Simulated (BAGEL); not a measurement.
# KNa (Sodium Potassium) at B3LYP/def2-TZVPPD (density fitting with qzvpp-jkfit)

What is the energy change on altering one bond length of KNa (Sodium Potassium) at B3LYP/def2-TZVPPD (density fitting with qzvpp-jkfit)? 

The calculation is run with BAGEL 1.2.2.

## Step 1: Starting point

KNa: 2 atoms, total charge 0, spin state singlet. As SMILES, `[Na][K]`. Geometry: a GFN2-xTB relaxation, a rough one for these elements and not checked as a minimum.

Bond lengths: Na1–K2 3.048 Å.

## Step 2: The energy at B3LYP/def2-TZVPPD (density fitting with qzvpp-jkfit)

dft.json reads:

```json
{ "bagel": [

{
  "title": "molecule",
  "basis": "def2-tzvppd.json",
  "df_basis": "qzvpp-jkfit",
  "angstrom": true,
  "geometry": [
    { "atom": "Na", "xyz": [       0.000000,       0.000000,       0.000000 ] },
    { "atom": "K", "xyz": [       0.000000,       0.000000,       3.047590 ] }
  ]
},

{
  "title": "ks",
  "xc_func": "b3lyp"
},

{
  "title": "print",
  "file": "orbitals.molden",
  "orbitals": true
}

]}
```

The basis set def2-TZVPPD is read from a file made from the Basis Set Exchange's data (not shown).

Started as:

```
$ BAGEL_NUM_THREADS=1 BAGEL dft.json > dft.out
```

What it wrote:

```text
* using 1 threads per process

  ===============================================================
  ===============================================================

  *** Geometry ***

  { "atom" : "Na", "xyz" : [      0.000000,      0.000000,      0.000000 ] },
  { "atom" : "K", "xyz" : [      0.000000,      0.000000,      5.759110 ] },

  Number of auxiliary basis functions:      272

  Since a DF basis is specified, we compute 2- and 3-index integrals:
    o Being stored without compression. Storage requirement is 0.011 GB

  Number of basis functions:       71
  Number of electrons      :       30

    * METHOD: MOLECULE                             0.08

  *** Kohn-Sham DFT ***

    * Removing 2167 points whose weight is below 1.00e-10
    * Grid points: 27645

  === Nuclear Repulsion ===
    36.2903267927

       - DIIS with orbital gradients will be used.

  === KS iteration (b3lyp / def2-tzvppd.json) ===
      0       -750.53733139          0.08567299           0.13
      1       -740.44364266          0.18637592           0.10
      2       -756.80825899          0.06385481           0.09
      3       -761.80482058          0.02547892           0.10
      4       -762.22193971          0.00501156           0.09
      5       -762.23425820          0.00197093           0.09
      6       -762.23564332          0.00021809           0.08
      7       -762.23566532          0.00007876           0.06
      8       -762.23566968          0.00000943           0.07
      9       -762.23566973          0.00000351           0.07
     10       -762.23566974          0.00000111           0.07
     11       -762.23566974          0.00000027           0.07
     12       -762.23566974          0.00000003           0.07
     13       -762.23566974          0.00000001           0.07
     14       -762.23566974          0.00000000           0.07
    * SCF iteration converged.

    * Permanent dipole moment:
           (    0.000000,     0.000000,    -0.957796) a.u.

    * METHOD: KS                                   1.34

    * METHOD: PRINT                                0.01

  ===============================================================
```

Run time: 1.6 s. Hardware: 1 thread of Intel Xeon Platinum 8375C at 2.90GHz (Ice Lake), shared host; peak memory 0.13 GiB.

## Step 3: The distorted shape

calc.json reads:

```json
{ "bagel" : [

{
  "title" : "molecule",
  "basis" : "def2-tzvppd.json",
  "df_basis" : "qzvpp-jkfit",
  "angstrom" : "true",
  "geometry" : [
    { "atom" : "Na", "xyz" : [    0.000000,    0.000000,   -3.657110 ] },
    { "atom" : "K", "xyz" : [    0.000000,    0.000000,    3.047590 ] }
  ]
},
{ "title" : "ks", "xc_func" : "b3lyp" },
{ "title" : "print", "file" : "orbitals.molden", "orbitals" : "true" }

]}
```

The basis set def2-TZVPPD is read from a file made from the Basis Set Exchange's data (not shown).

Started as:

```
$ BAGEL_NUM_THREADS=1 BAGEL calc.json > calc.out
```

What it wrote:

```text
* using 1 threads per process

  ===============================================================
  ===============================================================

  *** Geometry ***

  { "atom" : "Na", "xyz" : [      0.000000,      0.000000,     -6.910936 ] },
  { "atom" : "K", "xyz" : [      0.000000,      0.000000,      5.759110 ] },

  Number of auxiliary basis functions:      272

  Since a DF basis is specified, we compute 2- and 3-index integrals:
    o Being stored without compression. Storage requirement is 0.011 GB

  Number of basis functions:       71
  Number of electrons      :       30

    * METHOD: MOLECULE                             0.12

  *** Kohn-Sham DFT ***

    * Removing 1113 points whose weight is below 1.00e-10
    * Grid points: 28699

  === Nuclear Repulsion ===
    16.4955981670

       - DIIS with orbital gradients will be used.

  === KS iteration (b3lyp / def2-tzvppd.json) ===
      0       -750.62079484          0.08077890           0.14
      1       -731.42176476          0.10232693           0.11
      2       -678.06078201          0.10513409           0.07
      3       -710.74769816          0.12522652           0.07
      4       -760.53536888          0.04893151           0.07
      5       -760.38408300          0.03395408           0.07
      6       -760.61822624          0.03980150           0.07
      7       -762.02569209          0.01629614           0.07
      8       -762.07700114          0.00461014           0.06
      9       -762.11773337          0.00359922           0.07
     10       -762.20539502          0.00159661           0.07
     11       -762.20073580          0.00187695           0.06
     12       -762.19657425          0.00229102           0.07
     13       -762.19634236          0.00231515           0.06
     14       -762.20824421          0.00078147           0.09
     15       -762.20924189          0.00005650           0.09
     16       -762.20924684          0.00001910           0.09
     17       -762.20924743          0.00000542           0.09
     18       -762.20924748          0.00000240           0.09
     19       -762.20924747          0.00000323           0.09
     20       -762.20924749          0.00000035           0.10
     21       -762.20924749          0.00000008           0.10
     22       -762.20924749          0.00000001           0.10
    * SCF iteration converged.

    * Permanent dipole moment:
           (   -0.000000,    -0.000000,    -1.382113) a.u.

    * METHOD: KS                                   2.03

    * METHOD: PRINT                                0.01

  ===============================================================
```

Wall time 2.3 s (1 thread of Intel Xeon Platinum 8375C at 2.90GHz (Ice Lake), shared host); peak memory 0.13 GiB.

## Step 4: Summary of results

At B3LYP/def2-TZVPPD (density fitting with qzvpp-jkfit):

| quantity | value |
| --- | --- |
| first shape: total energy | -762.23567 Eh |
| first shape: dipole moment | 2.43 D |
| first shape: HOMO energy | -3.28 eV |
| first shape: LUMO energy | -1.35 eV |
| first shape: HOMO–LUMO gap | 1.93 eV |
| distorted shape: total energy | -762.20925 Eh |
| distorted shape: dipole moment | 3.51 D |
| distorted shape: HOMO energy | -2.83 eV |
| distorted shape: LUMO energy | -2.19 eV |
| distorted shape: HOMO–LUMO gap | 0.63 eV |
| energy change with the Na1–K2 bond stretched from 3.048 to 6.705 Å | 0.719 eV |

In words: One bond (distorted shape) is far stretched, which a spin-restricted single reference describes badly; a broken-symmetry solution may lie lower. With the Na1–K2 bond stretched from 3.048 to 6.705 Å the energy rises by 0.72 eV (69.4 kJ/mol). The first shape isn't relaxed at this level, so the change isn't measured from a minimum. A restricted reference can't describe the breaking bond well at this length.
